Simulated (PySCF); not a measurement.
# C₅H₁₁AsO: a tour of settings, part 3 of 3

PySCF 2.14.0. Atoms count from 0.

## 5. Indirect couplings: PBE0/6-311G**

Job settings and geometry (Å):

```
{"job": {"kind": "j", "xc": "PBE0", "basis": "6-311G**", "grid": 1}, "charge": 0, "multiplicity": 1}
C      2.584146     0.162486    -0.005164
O      1.511694    -0.691918     0.290393
C      0.277290    -0.325482    -0.294208
C     -0.400413     0.871642     0.384264
C     -1.790812     0.990788    -0.214440
As    -2.529651    -0.853372    -0.240245
C     -0.661492    -1.527416    -0.182016
H      3.477098    -0.315355     0.394685
H      2.698319     0.296500    -1.088599
H      2.467290     1.147870     0.460597
H      0.439514    -0.075185    -1.358480
H     -0.460820     0.663566     1.456003
H      0.177906     1.787765     0.241995
H     -1.727471     1.359692    -1.243053
H     -2.423558     1.681017     0.346652
H     -2.720929    -0.892297     1.259730
H     -0.464332    -2.032995     0.764339
H     -0.462536    -2.240988    -0.984110
```

Method: PBE0/6-311G** indirect spin-spin coupling, non-relativistic, gas phase.

Standard output:

```text
final grid: 65608 points
cycle   1  E = -2507.5702891503  dE = -1.571e+00  |g| = 1.671e+00  |ddm| = 3.293e+00
cycle   2  E = -2507.4890685522  dE =  8.122e-02  |g| = 1.175e+00  |ddm| = 1.378e+00
cycle   3  E = -2507.6257266123  dE = -1.367e-01  |g| = 5.379e-01  |ddm| = 1.215e+00
cycle   4  E = -2507.6719065510  dE = -4.618e-02  |g| = 9.676e-02  |ddm| = 4.098e-01
cycle   5  E = -2507.6730755971  dE = -1.169e-03  |g| = 2.018e-02  |ddm| = 6.892e-02
cycle   6  E = -2507.6731404426  dE = -6.485e-05  |g| = 7.164e-03  |ddm| = 2.053e-02
cycle   7  E = -2507.6731545253  dE = -1.408e-05  |g| = 1.422e-03  |ddm| = 7.081e-03
cycle   8  E = -2507.6731549730  dE = -4.477e-07  |g| = 3.446e-04  |ddm| = 1.481e-03
cycle   9  E = -2507.6731550030  dE = -2.996e-08  |g| = 7.075e-05  |ddm| = 4.358e-04
cycle  10  E = -2507.6731550041  dE = -1.097e-09  |g| = 2.968e-05  |ddm| = 9.942e-05
cycle  11  E = -2507.6731550043  dE = -2.306e-10  |g| = 8.316e-06  |ddm| = 3.160e-05
converged SCF energy = -2507.6731550043

Indirect spin-spin couplings (Hz)
  i      j    bonds     total        FC       PSO       DSO        SD
  0 C    1 O    1     23.944    24.500    -0.436    -0.120         -
  0 C    2 C    2     -2.345    -2.023    -0.320    -0.001         -
  0 C    3 C    3      0.105     0.115    -0.028     0.018         -
  0 C    6 C    3      3.931     3.944     0.047    -0.060         -
  0 C    7 H    1    130.671   129.561     0.328     0.782         -
  0 C    8 H    1    123.214   122.024     0.351     0.839         -
  0 C    9 H    1    125.812   124.626     0.343     0.843         -
  0 C   10 H    3      3.600     3.559    -0.098     0.140         -
  0 C   12 H    4      0.384     0.344    -0.193     0.234         -
  0 C   17 H    4     -0.320    -0.295     0.187    -0.212         -
  1 O    2 C    1     23.832    23.788     0.216    -0.172         -
  1 O    3 C    2     -1.682    -2.036     0.378    -0.024         -
  1 O    4 C    3     -1.312    -1.484     0.149     0.023         -
  1 O    6 C    2     -9.573    -9.702     0.179    -0.050         -
  1 O    7 H    2    -11.681   -10.939    -0.795     0.053         -
  1 O    8 H    2     -2.163    -1.533    -0.747     0.117         -
  1 O    9 H    2     -2.602    -2.064    -0.652     0.114         -
  1 O   10 H    2     -2.231    -1.768    -0.479     0.016         -
  1 O   11 H    3     -1.113    -1.085     0.079    -0.107         -
  1 O   12 H    3      0.112     0.134    -0.021    -0.001         -
  1 O   13 H    4      0.217     0.154    -0.052     0.116         -
  1 O   15 H    4      0.346     0.341    -0.047     0.052         -
  1 O   16 H    3     -5.495    -5.244    -0.023    -0.228         -
  1 O   17 H    3      0.167     0.224    -0.020    -0.037         -
  2 C    3 C    1     36.222    36.842    -0.956     0.336         -
  2 C    4 C    2      5.315     5.366    -0.172     0.121         -
  2 C    6 C    1     36.321    36.823    -0.866     0.364         -
  2 C    7 H    3     10.344    10.452     0.383    -0.491         -
  2 C    8 H    3      3.763     3.721    -0.120     0.162         -
  2 C    9 H    3      0.506     0.556    -0.095     0.044         -
  2 C   10 H    1    128.062   126.726    -0.174     1.510         -
  2 C   11 H    2     -6.404    -6.453    -0.200     0.249         -
  2 C   12 H    2     -2.788    -2.759    -0.180     0.151         -
  2 C   13 H    3      1.205     1.096    -0.153     0.263         -
  2 C   14 H    3     11.713    11.684     0.314    -0.285         -
  2 C   15 H    3     -0.074     0.087    -0.018    -0.143         -
  2 C   16 H    2     -6.332    -6.487    -0.093     0.249         -
  2 C   17 H    2     -3.759    -3.770    -0.203     0.214         -
  3 C    4 C    1     31.396    31.806    -0.719     0.310         -
  3 C    6 C    2      4.020     4.199    -0.273     0.094         -
  3 C    7 H    4     -0.387    -0.358     0.232    -0.261         -
  3 C    8 H    4      0.388     0.363     0.060    -0.035         -
  3 C   10 H    2      0.006     0.009    -0.174     0.170         -
  3 C   11 H    1    120.535   118.623     0.693     1.219         -
  3 C   12 H    1    118.539   116.569     0.843     1.127         -
  3 C   13 H    2     -3.652    -3.761     0.006     0.103         -
  3 C   14 H    2     -2.604    -2.689     0.037     0.049         -
  3 C   15 H    3      1.191     1.156    -0.131     0.166         -
  3 C   16 H    3      0.109     0.104    -0.054     0.059         -
  3 C   17 H    3      6.619     6.692     0.262    -0.335         -
  4 C    6 C    2      0.138     0.092     0.006     0.040         -
  4 C   10 H    3      0.965     0.823    -0.143     0.285         -
  4 C   11 H    2     -4.533    -4.667    -0.021     0.156         -
  4 C   12 H    2     -2.637    -2.773     0.062     0.074         -
  4 C   13 H    1    123.365   121.162     0.917     1.285         -
  4 C   14 H    1    128.958   126.887     0.839     1.232         -
  4 C   15 H    2     -2.560    -2.550    -0.002    -0.009         -
  4 C   16 H    3      1.148     1.238     0.184    -0.275         -
  4 C   17 H    3      1.980     2.126     0.205    -0.351         -
  6 C    8 H    4     -0.216    -0.256     0.154    -0.114         -
  6 C    9 H    4     -0.153    -0.156     0.227    -0.224         -
  6 C   10 H    2     -1.459    -1.515    -0.175     0.230         -
  6 C   11 H    3      2.972     2.851    -0.136     0.258         -
  6 C   12 H    3      9.834     9.867     0.289    -0.321         -
  6 C   13 H    3     -0.375    -0.367     0.100    -0.109         -
  6 C   14 H    3      2.838     3.002     0.285    -0.448         -
  6 C   15 H    2     -2.374    -2.311    -0.035    -0.028         -
  6 C   16 H    1    127.408   125.337     0.701     1.370         -
  6 C   17 H    1    128.114   125.989     0.816     1.309         -
  7 H    8 H    2    -11.690   -11.421     2.181    -2.450         -
  7 H    9 H    2    -11.066   -10.815     2.168    -2.419         -
  7 H   10 H    4     -0.523    -0.305     1.308    -1.526         -
  8 H    9 H    2     -8.063    -7.873     2.024    -2.215         -
  8 H   10 H    4      0.439    -0.054    -1.822     2.315         -
  8 H   11 H    5     -0.150    -0.037     1.015    -1.128         -
  8 H   15 H    6     -0.305     0.026     0.694    -1.024         -
  8 H   16 H    5     -0.192    -0.105     0.985    -1.073         -
  9 H   10 H    4      0.352     0.340     0.265    -0.253         -
  9 H   11 H    5      0.204    -0.000    -0.504     0.708         -
  9 H   12 H    5      0.321    -0.179    -2.117     2.616         -
 10 H   11 H    3      8.824     9.027     2.038    -2.240         -
 10 H   12 H    3      4.117     3.858    -0.216     0.475         -
 10 H   13 H    4      0.456    -0.199    -1.347     2.002         -
 10 H   14 H    4     -0.602    -0.480     1.213    -1.335         -
 10 H   15 H    4     -1.444    -0.367     1.161    -2.238         -
 10 H   16 H    3      8.769     8.901     1.929    -2.060         -
 10 H   17 H    3      7.753     7.217    -0.567     1.103         -
 11 H   12 H    2    -10.984   -11.256     1.716    -1.444         -
 11 H   13 H    3     11.817    11.960     2.115    -2.258         -
 11 H   14 H    3      5.256     4.849    -0.042     0.448         -
 11 H   15 H    4      0.842    -0.279    -1.312     2.433         -
 11 H   16 H    4      0.325    -0.200    -0.914     1.440         -
 11 H   17 H    4     -0.502    -0.296     1.398    -1.604         -
 12 H   13 H    3      4.844     4.487    -0.064     0.421         -
 12 H   14 H    3      1.670     1.482     0.468    -0.280         -
 12 H   15 H    4     -0.464    -0.264     0.962    -1.162         -
 12 H   16 H    4     -0.632    -0.483     1.302    -1.451         -
 12 H   17 H    4      0.517     0.727     1.467    -1.677         -
 13 H   14 H    2    -12.618   -13.331     1.989    -1.275         -
 13 H   15 H    3      9.319    11.005     1.556    -3.242         -
 13 H   16 H    4     -0.985    -0.401     1.370    -1.955         -
 13 H   17 H    4     -0.431    -0.174     0.524    -0.781         -
 14 H   15 H    3      4.904     4.351    -0.349     0.903         -
 14 H   17 H    4     -1.271    -0.456     1.457    -2.272         -
 15 H   16 H    3     11.758    10.768    -0.926     1.917         -
 15 H   17 H    3      5.097     6.468     1.277    -2.648         -
 16 H   17 H    2    -12.473   -13.238     1.801    -1.035         -
```

Run time: 54 s. Hardware: 1 thread of Arm Neoverse V2, shared host; peak memory 0.98 GiB.

The basis is not made for couplings: without tight functions at the nuclei these values are rough.

Key values: J(C4,H14) 129.0 Hz, J(C6,H17) 128.1 Hz, J(C2,H10) 128.1 Hz (means over like pairs).

## 6. Ultraviolet spectrum: PBE0/def2-SVPD

Same as in step 5 but for these lines:

```diff
@@ -1,2 +1,2 @@
-{"job": {"kind": "j", "xc": "PBE0", "basis": "6-311G**", "grid": 1}, "charge": 0, "multiplicity": 1}
+{"job": {"kind": "uv", "xc": "PBE0", "basis": "def2-SVPD", "nstates": 25, "ntriplets": 5, "tda": true, "scf": {"max_cycle": 8, "conv": 0.1}}, "charge": 0, "multiplicity": 1}
 C      2.584146     0.162486    -0.005164
```

Method: TDA PBE0/def2-SVPD, vertical, gas phase, core orbitals frozen in the response.

Standard output:

```text
final grid: 139416 points
cycle   1  E = -2507.1211810008  dE = -3.345e-02  |g| = 5.787e-01  |ddm| = 6.263e+00
cycle   2  E = -2507.0510292914  dE =  7.015e-02  |g| = 8.296e-01  |ddm| = 1.826e+00
cycle   3  E = -2507.1890907022  dE = -1.381e-01  |g| = 8.694e-02  |ddm| = 1.122e+00
cycle   4  E = -2507.1903488688  dE = -1.258e-03  |g| = 3.459e-02  |ddm| = 1.479e-01
converged SCF energy = -2507.1903488688

Static polarisability (au): isotropic 93.711, principal 79.283 89.608 112.243

Singlet excitations
state   eV       nm        f      main configurations
  1   6.1327    202.2   0.05773   H->L 0.96
  2   6.4020    193.7   0.07841   H->L+1 0.92
  3   6.7115    184.7   0.00888   H-1->L 0.92
  4   6.8129    182.0   0.00804   H-1->L+1 0.79, H-1->L+2 0.13
  5   6.9088    179.5   0.00908   H->L+2 0.70, H->L+3 0.23
  6   7.1048    174.5   0.08434   H-1->L+2 0.48, H->L+3 0.21, H->L+4 0.13
  7   7.1433    173.6   0.09947   H-1->L+2 0.36, H->L+3 0.25, H->L+4 0.17
  8   7.4535    166.3   0.00415   H->L+4 0.59, H->L+3 0.26
  9   7.5568    164.1   0.00715   H-1->L+3 0.86, H-1->L+4 0.11
 10   7.6821    161.4   0.00818   H->L+5 0.66, H-2->L 0.14
 11   7.8266    158.4   0.00963   H-2->L 0.48, H->L+5 0.13, H-3->L+1 0.09
 12   7.8339    158.3   0.01457   H-1->L+4 0.71
 13   7.9953    155.1   0.00665   H-1->L+5 0.88
 14   8.0239    154.5   0.02227   H-3->L 0.40, H->L+6 0.36
 15   8.1334    152.4   0.06466   H->L+6 0.18, H-2->L 0.17, H-2->L+1 0.14
 16   8.2443    150.4   0.04272   H->L+6 0.28, H-3->L 0.26, H-2->L+1 0.18
 17   8.2817    149.7   0.01510   H-3->L+1 0.35, H-2->L+1 0.28, H->L+7 0.12
 18   8.3176    149.1   0.01972   H-1->L+6 0.70
 19   8.4196    147.3   0.03666   H->L+7 0.58, H-3->L+1 0.09
 20   8.4480    146.8   0.07255   H-4->L 0.43, H-3->L+1 0.13, H-2->L+2 0.11
 21   8.5112    145.7   0.06534   H-2->L+2 0.51, H-4->L+1 0.10, H->L+7 0.09
 22   8.6024    144.1   0.00755   H->L+8 0.56, H->L+9 0.12, H-2->L+2 0.10
 23   8.6315    143.6   0.00542   H->L+9 0.41, H->L+8 0.24
 24   8.6565    143.2   0.03549   H-1->L+7 0.46, H->L+9 0.21
 25   8.6837    142.8   0.01899   H-4->L+1 0.45, H-1->L+7 0.16, H->L+9 0.10

Triplet excitations (Tamm-Dancoff, eV): 5.1024 5.3347 6.4997 6.5936 6.6639
```

Run time: 53 s. Hardware: 1 thread of Arm Neoverse V2, shared host; peak memory 1.1 GiB.

It converged, yet the result is unsound: the SCF threshold of 0.1 Eh is far too loose. Its HOMO lies at -6.94 eV, against -6.92 eV in step 3 (PBE0/def2-SVPD).

## 7. Side by side: spin-spin couplings

Couplings (Hz), each a mean over the pairs like the one named, with basis size and wall time:

```tsv
run	C0–H7	C4–H14	C6–H17	C2–H10	C6–H16	C3–H12	C4–H13	functions	time
HSE06/def2-SVP in methanol	186.0	182.2	179.0	172.8	167.6	170.8	165.7	171	46 s
PBE0/6-311G**	126.6	129.0	128.1	128.1	127.4	118.5	123.4	218	54 s
```

## 8. What came out

What follows sums up all 3 parts.

| quantity | value |
| --- | --- |
| 13C shifts against TMS (PBE0/pcSseg-1) | 91.6, 61.0, 38.2, 26.3, 21.9 ppm |
| 1H shifts against TMS (PBE0/pcSseg-1, means over atoms taken as alike) | 3.61, 3.58, 3.43, 2.60, 2.04, 1.99, 1.91, 1.31, 1.30 ppm |
| 17O shifts against H2O (PBE0/pcSseg-1) | 48.1 ppm |
| 75As shifts against AsH3 (PBE0/pcSseg-1) | 472 ppm |
| potential on the surface of density 0.002 e/bohr³, 1st and 99th percentile | -1.38 V and 0.73 V |
| lowest singlet (PBE0/def2-SVPD) | 6.07 eV (204 nm), f = 0.049 |
| brightest single state of those computed | state 6, 7.08 eV, f = 0.163 |
| lowest triplet | 5.11 eV |
| largest coupling of the table (HSE06/def2-SVP) | 1J(C,H) C0–H7, 186.0 Hz (mean over like pairs) |
| range of J(C0,H7), mean over like pairs | 126.6 to 186.0 Hz |
| property runs in this session | 5, of which 0 failed and 1 gave unsound results |

Single values in the summary come from the first sound run of each kind (PBE0/pcSseg-1; PBE0/def2-SVPD; HSE06/def2-SVP), which need not be the best level. C2 (sp3 CH bonded to O) lies farthest downfield among carbon, at 91.6 ppm; pulled downfield by the heteroatom. At PBE0/pcSseg-1: The largest span, 349 ppm, is at As5, where the paramagnetic term is -1357 ppm. The lowest singlet, at 6.07 eV, is HOMO→LUMO 0.97 and is weak; of the 6 states computed, the strongest absorption comes from state 6 at 7.08 eV (the last computed, so partners may be missing). The lowest triplet lies 0.96 eV below the lowest singlet (triplets in Tamm-Dancoff, singlets in full TDDFT). At PBE0/def2-SVPD, states above −ε(HOMO) (6.92 eV) lie where TDDFT describes them poorly and they hang on the basis; the brightest is among them. In the run at HSE06/def2-SVP, the largest coupling of the table is C0–H7 (mean over like pairs), 186.0 Hz, of which the Fermi-contact term gives 185.1 Hz. Couplings across rotatable bonds belong to this one conformer; where others are populated, the observed values are averages. The coupling C0–H7, as a mean over pairs of its kind, runs from 126.6 Hz (PBE0/6-311G**) to 186.0 Hz (HSE06/def2-SVP in methanol). Spin-orbit coupling is left out, which matters for shieldings and couplings at and beside the heavy atoms. Couplings from bases without tight functions are rough.
